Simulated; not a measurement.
# C9: relaxing the atoms, batch in weak fields, harmonic vibrations and single point

The task, for C9: 4 runs in a chain (relaxing the atoms, batch in weak fields, harmonic vibrations and single point).

Method: DFT wB97X-V, Gaussian basis cc-pVTZ, and further levels as typed in the inputs.

## Step 1: The system as given

Bond lengths: C1–C2 1.299 Å, C2–C3 1.312 Å, C3–C4 1.290 Å, C4–C5 1.293 Å, C5–C6 1.292 Å, C6–C7 1.298 Å, C7–C8 1.302 Å, C1–C9 1.299 Å, C8–C9 1.298 Å. Angles: C1–C2–C3 139.6°, C2–C1–C9 140.2°, C2–C3–C4 140.8°, C3–C4–C5 139.3°, C4–C5–C6 140.2°, C5–C6–C7 140.3°, C6–C7–C8 139.9°, C7–C8–C9 140.4°, C1–C9–C8 139.2°.

Structure file:

```xyz
9

C     1.9005   -0.0029    0.0000
C     1.4557    1.2178    0.0000
C     0.3148    1.8667    0.0000
C    -0.9567    1.6522    0.0000
C    -1.7829    0.6571    0.0000
C    -1.7816   -0.6346    0.0000
C    -0.9516   -1.6329    0.0000
C     0.3303   -1.8624    0.0000
C     1.4610   -1.2252    0.0000
```

## Step 2: Relaxing the atoms: C9

input.yaml

```yaml
relax:
  f_tol: 0.001
  max_steps: 200
crystal:
  periodic: [false, false, false]
  atoms:
    - { symbol: C, position_ang: [1.900484, -0.002895, 0.0] }
    - { symbol: C, position_ang: [1.455718, 1.217817, 0.0] }
    - { symbol: C, position_ang: [0.31484, 1.866692, 0.0] }
    - { symbol: C, position_ang: [-0.956716, 1.652217, 0.0] }
    - { symbol: C, position_ang: [-1.782894, 0.657075, 0.0] }
    - { symbol: C, position_ang: [-1.781553, -0.634573, 0.0] }
    - { symbol: C, position_ang: [-0.951608, -1.632882, 0.0] }
    - { symbol: C, position_ang: [0.330333, -1.862419, 0.0] }
    - { symbol: C, position_ang: [1.46101, -1.225153, 0.0] }
basis:
  gaussian: { orbitals: cc-pVTZ }
hamiltonian:
  xc: { name: wB97X-V }
```

The run is started by

```sh
$ dft run input.yaml --threads 8 --pin off --max-ram 16384MiB --backend cpu --events-out ev --progress --plain --runs-dir out
```

What it wrote (excerpt; [...] marks lines left out):

```text
Warning: RAYON_NUM_THREADS=8 ignored (pool sized by the plan → 8); use --threads N
[...]
Functional definition: wB97X-V
[...]
      + integral(e_c_pw_opposite_spin*poly(b97_u_opposite, cos0, cos1)) + vv10(b, c)
1476 factors; their error is unknown
350 factors; integrals over basis functions are off by at most 2.6e-6 eV
[...]
mean field -9317.55303219 eV, -342.4137582688 hartree, gradient 4.0e-6 eV, S^2 0.000000; 8 other end points of the search recorded, 0 dependent functions left out
[...]
reference -9317.55303049 eV, -342.4137582063 hartree; 27, 27 occupied and 243, 243 virtual orbitals, 1476 factors
WARN: the results are in doubt because the forces break the atoms' symmetry
relax step   1: F+E_penalty+E_count = -9317.55303219 eV  Δ(F+E_penalty+E_count) = +0.000e0 eV  max|allowed force component| = 3.920e0 eV/Å  Δτ_max = 0.0000 Å  (412 SCF iters, accepted)
[...]
relax step   8: F+E_penalty+E_count = -9318.79758735 eV  Δ(F+E_penalty+E_count) = +1.402e-1 eV  max|allowed force component| = 2.174e0 eV/Å  Δτ_max = 0.1232 Å  (60 SCF iters, rejected (line search))
[...]
relax step  15: F+E_penalty+E_count = -9319.00840441 eV  Δ(F+E_penalty+E_count) = -4.211e-4 eV  max|allowed force component| = 2.769e-2 eV/Å  Δτ_max = 0.0041 Å  (57 SCF iters, accepted)
[...]
relax step  22: F+E_penalty+E_count = -9319.00854063 eV  Δ(F+E_penalty+E_count) = -4.745e-6 eV  max|allowed force component| = 4.748e-3 eV/Å  Δτ_max = 0.0033 Å  (57 SCF iters, accepted)
[...]
relax step  30: F+E_penalty+E_count = -9319.00855534 eV  Δ(F+E_penalty+E_count) = -2.092e-7 eV  max|allowed force component| = 2.207e-3 eV/Å  Δτ_max = 0.0005 Å  (47 SCF iters, accepted)
[...]
relax step  31: F+E_penalty+E_count = -9319.00855559 eV  Δ(F+E_penalty+E_count) = -2.434e-7 eV  max|allowed force component| = 4.507e-4 eV/Å  Δτ_max = 0.0002 Å  (41 SCF iters, accepted)
1476 factors; their error is unknown
350 factors; integrals over basis functions are off by at most 5.7e-7 eV
[...]
mean field -9319.00855559 eV, -342.4672477670 hartree, gradient 6.1e-5 eV, S^2 0.000000; 1 other end points of the search recorded, 0 dependent functions left out
[...]
reference -9319.00855388 eV, -342.4672477044 hartree; 27, 27 occupied and 243, 243 virtual orbitals, 1476 factors
Total energy: -9319.00855388 eV, -342.4672477044 hartree
Atom 0 at     1.833340     0.022863    -0.158463 Å, force    -0.000093    -0.000125    -0.000106 eV/Å
Atom 1 at     1.494570     1.234462     0.124854 Å, force     0.000131     0.000219     0.000245 eV/Å
Atom 2 at     0.286251     1.708976    -0.084930 Å, force    -0.000049    -0.000143    -0.000038 eV/Å
Atom 3 at    -1.001895     1.745686     0.049756 Å, force    -0.000122     0.000032    -0.000184 eV/Å
Atom 4 at    -1.591929     0.583949    -0.002160 Å, force     0.000198    -0.000030     0.000131 eV/Å
Atom 5 at    -1.890334    -0.684338    -0.045022 Å, force    -0.000451     0.000108     0.000156 eV/Å
Atom 6 at    -0.876698    -1.482348     0.079898 Å, force     0.000234    -0.000064    -0.000387 eV/Å
Atom 7 at     0.350981    -1.905829    -0.121258 Å, force    -0.000284    -0.000031     0.000254 eV/Å
Atom 8 at     1.385327    -1.187543     0.157325 Å, force     0.000436     0.000034    -0.000071 eV/Å
Dipole moment:     0.144886    -0.046621     0.000049 e Å
```

Wall time 3.5 min (8 threads of Arm Neoverse V2, shared host); peak memory 1.6 GiB.

The steps of the relaxation:

```csv
step,energy from step 1 (eV),largest force component (eV/Å)
1,0.0000,3.9204
2,-0.4634,3.2118
3,4.4359,24.9208
4,-1.0502,1.8288
5,-1.2166,2.0820
6,-1.3483,1.4688
7,-1.3848,0.6106
8,-1.2446,2.1739
9,-1.4433,0.2436
10,-1.3964,0.6515
11,-1.4398,0.3257
12,-1.4536,0.0793
13,-1.4539,0.2101
14,-1.4550,0.0946
15,-1.4554,0.0277
16,-1.4554,0.0084
17,-1.4554,0.0183
18,-1.4555,0.0066
19,-1.4553,0.0330
20,-1.4555,0.0031
21,-1.4555,0.0061
22,-1.4555,0.0047
23,-1.4555,0.0029
24,-1.4555,0.0083
25,-1.4555,0.0017
26,-1.4555,0.0019
27,-1.4555,0.0018
28,-1.4555,0.0031
29,-1.4555,0.0018
30,-1.4555,0.0022
31,-1.4555,0.0005
```

Step 1 is the start. Steps 3, 8, 10, 11, 19, 24 were tried and not accepted.

Before: Bond lengths: C1–C2 1.299 Å, C2–C3 1.312 Å, C3–C4 1.290 Å, C4–C5 1.293 Å, C5–C6 1.292 Å, C6–C7 1.298 Å, C7–C8 1.302 Å, C1–C9 1.299 Å, C8–C9 1.298 Å. Angles: C1–C2–C3 139.6°, C2–C1–C9 140.2°, C2–C3–C4 140.8°, C3–C4–C5 139.3°, C4–C5–C6 140.2°, C5–C6–C7 140.3°, C6–C7–C8 139.9°, C7–C8–C9 140.4°, C1–C9–C8 139.2°.

After: Bond lengths: C1–C2 1.290 Å, C2–C3 1.315 Å, C3–C4 1.296 Å, C4–C5 1.304 Å, C5–C6 1.304 Å, C6–C7 1.296 Å, C7–C8 1.314 Å, C1–C9 1.329 Å, C8–C9 1.290 Å. Angles: C1–C2–C3 123.0°, C2–C1–C9 135.6°, C2–C3–C4 155.1°, C3–C4–C5 114.9°, C4–C5–C6 166.3°, C5–C6–C7 114.6°, C6–C7–C8 156.1°, C7–C8–C9 122.5°, C1–C9–C8 136.6°.

## Step 3: Batch in weak fields

It takes final geometries of earlier steps.

input.yaml

```yaml
hamiltonian:
  xc: { name: wB97X-V }
batch:
  members: [f0p.yaml, f0m.yaml, f1p.yaml, f1m.yaml, f2p.yaml, f2m.yaml]
output:
  forces: true
scf:
  lower_state_search: "off"
# f0m.yaml, one of 6 members:
crystal:
  periodic: [false, false, false]
  atoms:
    - { symbol: C, position_ang: [1.83333981, 0.02286317, -0.15846266] }
    - { symbol: C, position_ang: [1.49456999, 1.23446192, 0.1248535] }
    - { symbol: C, position_ang: [0.28625148, 1.70897633, -0.08492994] }
    - { symbol: C, position_ang: [-1.00189486, 1.74568641, 0.04975616] }
    - { symbol: C, position_ang: [-1.59192869, 0.58394942, -0.00216017] }
    - { symbol: C, position_ang: [-1.89033413, -0.68433807, -0.04502159] }
    - { symbol: C, position_ang: [-0.87669824, -1.48234765, 0.07989804] }
    - { symbol: C, position_ang: [0.35098131, -1.90582913, -0.12125799] }
    - { symbol: C, position_ang: [1.38532733, -1.1875434, 0.15732465] }
basis:
  gaussian:
    orbitals: cc-pVTZ
    point_charges:
      - { charge: 2.500062, position_ang: [59.998846, 0.003987, 0.0] }
      - { charge: -2.500062, position_ang: [-60.001154, 0.003987, 0.0] }
```

What it wrote (excerpt; [...] marks lines left out):

```text
Warning: RAYON_NUM_THREADS=8 ignored (pool sized by the plan → 8); use --threads N
[...]
Functional definition: wB97X-V
[...]
      + integral(e_c_pw_opposite_spin*poly(b97_u_opposite, cos0, cos1)) + vv10(b, c)
[...]
      + integral(e_c_pw_opposite_spin*poly(b97_u_opposite, cos0, cos1)) + vv10(b, c)
[...]
      + integral(e_c_pw_opposite_spin*poly(b97_u_opposite, cos0, cos1)) + vv10(b, c)
[...]
      + integral(e_c_pw_opposite_spin*poly(b97_u_opposite, cos0, cos1)) + vv10(b, c)
[...]
      + integral(e_c_pw_opposite_spin*poly(b97_u_opposite, cos0, cos1)) + vv10(b, c)
[...]
      + integral(e_c_pw_opposite_spin*poly(b97_u_opposite, cos0, cos1)) + vv10(b, c)
Member 3: Total energy: -9319.00980991 eV, -342.4672938623 hartree
Member 3: Atom 0 at     1.833340     0.022863    -0.158463 Å, force    -0.005251    -0.006952    -0.000973 eV/Å
[...]
Member 2: Atom 1 at     1.494570     1.234462     0.124854 Å, force     0.003777    -0.017241    -0.003956 eV/Å
Member 2: Atom 2 at     0.286251     1.708976    -0.084930 Å, force    -0.021537     0.011744     0.004026 eV/Å
Member 2: Atom 3 at    -1.001895     1.745686     0.049756 Å, force     0.015610    -0.008710    -0.002107 eV/Å
Member 2: Atom 4 at    -1.591929     0.583949    -0.002160 Å, force    -0.000060     0.005798    -0.001831 eV/Å
Member 2: Atom 5 at    -1.890334    -0.684338    -0.045022 Å, force    -0.008637     0.001195     0.000470 eV/Å
Member 2: Atom 6 at    -0.876698    -1.482348     0.079898 Å, force     0.012829    -0.000659     0.002749 eV/Å
Member 2: Atom 7 at     0.350981    -1.905829    -0.121258 Å, force    -0.017084    -0.015476    -0.008736 eV/Å
Member 2: Atom 8 at     1.385327    -1.187543     0.157325 Å, force     0.010262     0.016602     0.008260 eV/Å
Member 2: Dipole moment:     0.144919    -0.021980    -0.000112 e Å
Member 2: Checks for a lower state left out: stability, starts, cluster_reference, orbital_swaps, neighbouring_geometries, increment
```

It took 29 s on 8 threads of Arm Neoverse V2, shared host; peak memory 3.8 GiB.

## Step 4: Harmonic vibrations

It takes the final geometry of step 3.

Edit input.yaml of step 3 so:

```diff
@@ -1,10 +1 @@
-hamiltonian:
-  xc: { name: wB97X-V }
-batch:
-  members: [f0p.yaml, f0m.yaml, f1p.yaml, f1m.yaml, f2p.yaml, f2m.yaml]
-output:
-  forces: true
-scf:
-  lower_state_search: "off"
-# f0m.yaml, one of 6 members:
 crystal:
@@ -22,6 +13,5 @@
 basis:
-  gaussian:
-    orbitals: cc-pVTZ
-    point_charges:
-      - { charge: 2.500062, position_ang: [59.998846, 0.003987, 0.0] }
-      - { charge: -2.500062, position_ang: [-60.001154, 0.003987, 0.0] }
+  gaussian: { orbitals: cc-pVTZ }
+hamiltonian:
+  xc: { name: wB97X-V }
+phonons: {}
```

The run is started by

```sh
$ dft run input.yaml --threads 8 --pin off --max-ram 16384MiB --backend cpu --events-out ev --progress --plain --runs-dir out
```

What it wrote (excerpt; [...] marks lines left out):

```text
Warning: RAYON_NUM_THREADS=8 ignored (pool sized by the plan → 8); use --threads N
[...]
Functional definition: wB97X-V
[...]
      + integral(e_c_pw_opposite_spin*poly(b97_u_opposite, cos0, cos1)) + vv10(b, c)
1476 factors; their error is unknown
351 factors; integrals over basis functions are off by at most 5.6e-7 eV
[...]
mean field -9319.00863387 eV, -342.4672506437 hartree, gradient 6.0e-5 eV, S^2 0.000000; 0 other end points of the search recorded, 0 dependent functions left out
[...]
reference -9319.00863216 eV, -342.4672505811 hartree; 27, 27 occupied and 243, 243 virtual orbitals, 1476 factors
[...]
1476 factors; their error is unknown
351 factors; integrals over basis functions are off by at most 5.6e-7 eV
mean field -9319.00858290 eV, -342.4672487708 hartree, gradient 2.6e-6 eV, S^2 0.000000; 0 other end points of the search recorded, 0 dependent functions left out
[...]
reference -9319.00861884 eV, -342.4672500916 hartree; 27, 27 occupied and 243, 243 virtual orbitals, 1476 factors
[...]
1476 factors; their error is unknown
351 factors; integrals over basis functions are off by at most 5.6e-7 eV
mean field -9319.00856600 eV, -342.4672481495 hartree, gradient 1.1e-6 eV, S^2 0.000000; 0 other end points of the search recorded, 0 dependent functions left out
[...]
reference -9319.00856429 eV, -342.4672480869 hartree; 27, 27 occupied and 243, 243 virtual orbitals, 1476 factors
[...]
1476 factors; their error is unknown
351 factors; integrals over basis functions are off by at most 5.6e-7 eV
mean field -9319.00856164 eV, -342.4672479894 hartree, gradient 2.9e-6 eV, S^2 0.000000; 0 other end points of the search recorded, 0 dependent functions left out
[...]
reference -9319.00855994 eV, -342.4672479268 hartree; 27, 27 occupied and 243, 243 virtual orbitals, 1476 factors
[...]
1476 factors; their error is unknown
351 factors; integrals over basis functions are off by at most 5.6e-7 eV
```

## Step 5: More of the same log: wb-vib

The log, continued (excerpt; [...] marks lines left out):

```text
mean field -9319.00840941 eV, -342.4672423952 hartree, gradient 2.7e-6 eV, S^2 0.000000; 0 other end points of the search recorded, 0 dependent functions left out
[...]
reference -9319.00840771 eV, -342.4672423326 hartree; 27, 27 occupied and 243, 243 virtual orbitals, 1476 factors
[...]
1476 factors; their error is unknown
351 factors; integrals over basis functions are off by at most 5.6e-7 eV
[...]
mean field -9319.00840696 eV, -342.4672423052 hartree, gradient 2.6e-6 eV, S^2 0.000000; 0 other end points of the search recorded, 0 dependent functions left out
[...]
reference -9319.00840526 eV, -342.4672422426 hartree; 27, 27 occupied and 243, 243 virtual orbitals, 1476 factors
[...]
1476 factors; their error is unknown
351 factors; integrals over basis functions are off by at most 5.6e-7 eV
[...]
Atom 1 at     1.494570     1.234462     0.124854 Å, force     0.000305    -0.000204     0.000142 eV/Å
Atom 2 at     0.286251     1.708976    -0.084930 Å, force    -0.000693    -0.000426     0.000017 eV/Å
Atom 3 at    -1.001895     1.745686     0.049756 Å, force    -0.000278     0.000007    -0.000248 eV/Å
Atom 4 at    -1.591929     0.583949    -0.002160 Å, force     0.000910     0.000352     0.000214 eV/Å
Atom 5 at    -1.890334    -0.684338    -0.045022 Å, force    -0.000314    -0.000179     0.000126 eV/Å
Atom 6 at    -0.876698    -1.482348     0.079898 Å, force    -0.001076     0.000210    -0.000472 eV/Å
Atom 7 at     0.350981    -1.905829    -0.121258 Å, force    -0.000300    -0.000171     0.000290 eV/Å
Atom 8 at     1.385327    -1.187543     0.157325 Å, force     0.001648     0.000431    -0.000134 eV/Å
Dipole moment:     0.144873    -0.046609     0.000048 e Å
Vibrations: 33.84 112.08 180.82 266.42 336.46 422.36 439.02 461.43 515.51 538.14 573.91 628.66 932.21 964.73 1119.12 1122.00 1404.68 1472.52 1667.39 1826.70 1851.67 cm⁻¹, zero-point energy 1.045787 eV
```

It took 3.3 min on 8 threads of Arm Neoverse V2, shared host; peak memory 1.2 GiB.

Harmonic frequencies from the force constants, with rigid motions projected out (i: imaginary):

```csv
mode,cm⁻¹,IR (km/mol)
1,34,33.8
2,112,0.4
3,181,0.9
4,267,0.1
5,337,0.3
6,423,0.4
7,439,12.1
8,462,37.8
9,516,4.2
10,538,3.3
11,574,77.0
12,629,48.7
13,933,0.0
14,965,410.6
15,1120,36.0
16,1123,46.4
17,1405,3.5
18,1473,28.9
19,1668,9.8
20,1828,209.3
21,1853,204.6
```

## Step 6: Single point: CCSD(T) on Hartree-Fock, Gaussian basis cc-pVTZ

It takes the final geometry of step 2.

Edit input.yaml of step 4 so:

```diff
@@ -15,3 +15,4 @@
 hamiltonian:
-  xc: { name: wB97X-V }
-phonons: {}
+  xc: hf
+correlation:
+  method: ccsd_t
```

The run is started by

```sh
$ dft run input.yaml --threads 8 --pin off --max-ram 16384MiB --backend cpu --events-out ev --progress --plain --runs-dir out
```

What it wrote (excerpt; [...] marks lines left out):

```text
Warning: RAYON_NUM_THREADS=8 ignored (pool sized by the plan → 8); use --threads N
[...]
Functional definition: HF
[...]
1619 factors; integrals over basis functions are off by at most 6.5e-4 eV
[...]
mean field -9263.29431488 eV, -340.4197871853 hartree, gradient 2.2e-6 eV, S^2 0.000000; 1 other end points of the search recorded, 0 dependent functions left out; unrestricted orbitals would lower it
determinant -9263.29431488 eV, -340.4197871853 hartree, with singles and doubles -9299.07937701 eV, -341.7348639627 hartree
determinant -9260.04993873 eV, -340.3005585610 hartree, with singles and doubles -9296.93204006 eV, -341.6559507854 hartree
9 core orbitals not correlated: weight in the atoms' cores, before any rotation towards them, 1.000 or more for the frozen orbitals, at most 0.000 for the correlated occupied ones
reference -9263.29431488 eV, -340.4197871853 hartree; 18, 18 occupied and 243, 243 virtual orbitals, 1619 factors
second order -35.26262650 eV of doubles, -0.00000000 eV of singles
cycle   1  -35.34829085 eV  change    -2.4e0 eV  update   4.0e-2
[...]
cycle  14  -35.51599200 eV  change   -2.9e-5 eV  update   8.6e-6
[...]
perturbative correction -2.81188143 eV, -0.1033347366 hartree
Total energy: -9301.62218831 eV, -341.8283105544 hartree
```

It took 2.8 min on 8 threads of Arm Neoverse V2, shared host; peak memory 7.7 GiB.

## Step 7: Results

| step | level | energy above the lowest (eV) | charge | 2S+1 typed | ⟨S²⟩ | dipole (D) | time |
| --- | --- | --- | --- | --- | --- | --- | --- |
| 2 | wB97X-V, Gaussian basis cc-pVTZ | 0.000 | 0 | 1 | 0.00 | 0.73 | 3.5 min |
| 4 | wB97X-V, Gaussian basis cc-pVTZ | 0.000 | 0 | 1 | 0.00 | 0.73 | 3.3 min |
| 6 | CCSD(T) on Hartree-Fock, Gaussian basis cc-pVTZ | n/a | 0 | 1 | 0.00 | n/a | 2.8 min |

Energies compare only among runs of one formula, size, charge, level and basis; each such set counts from its lowest member.

| quantity | value |
| --- | --- |
| mean polarisability (step 3) | 14.05 Å³ |
| harmonic frequencies (step 4) | 34 to 1853 cm⁻¹ |
| zero-point energy (step 4) | 1.046 eV |

In step 4 all modes are real: a minimum.
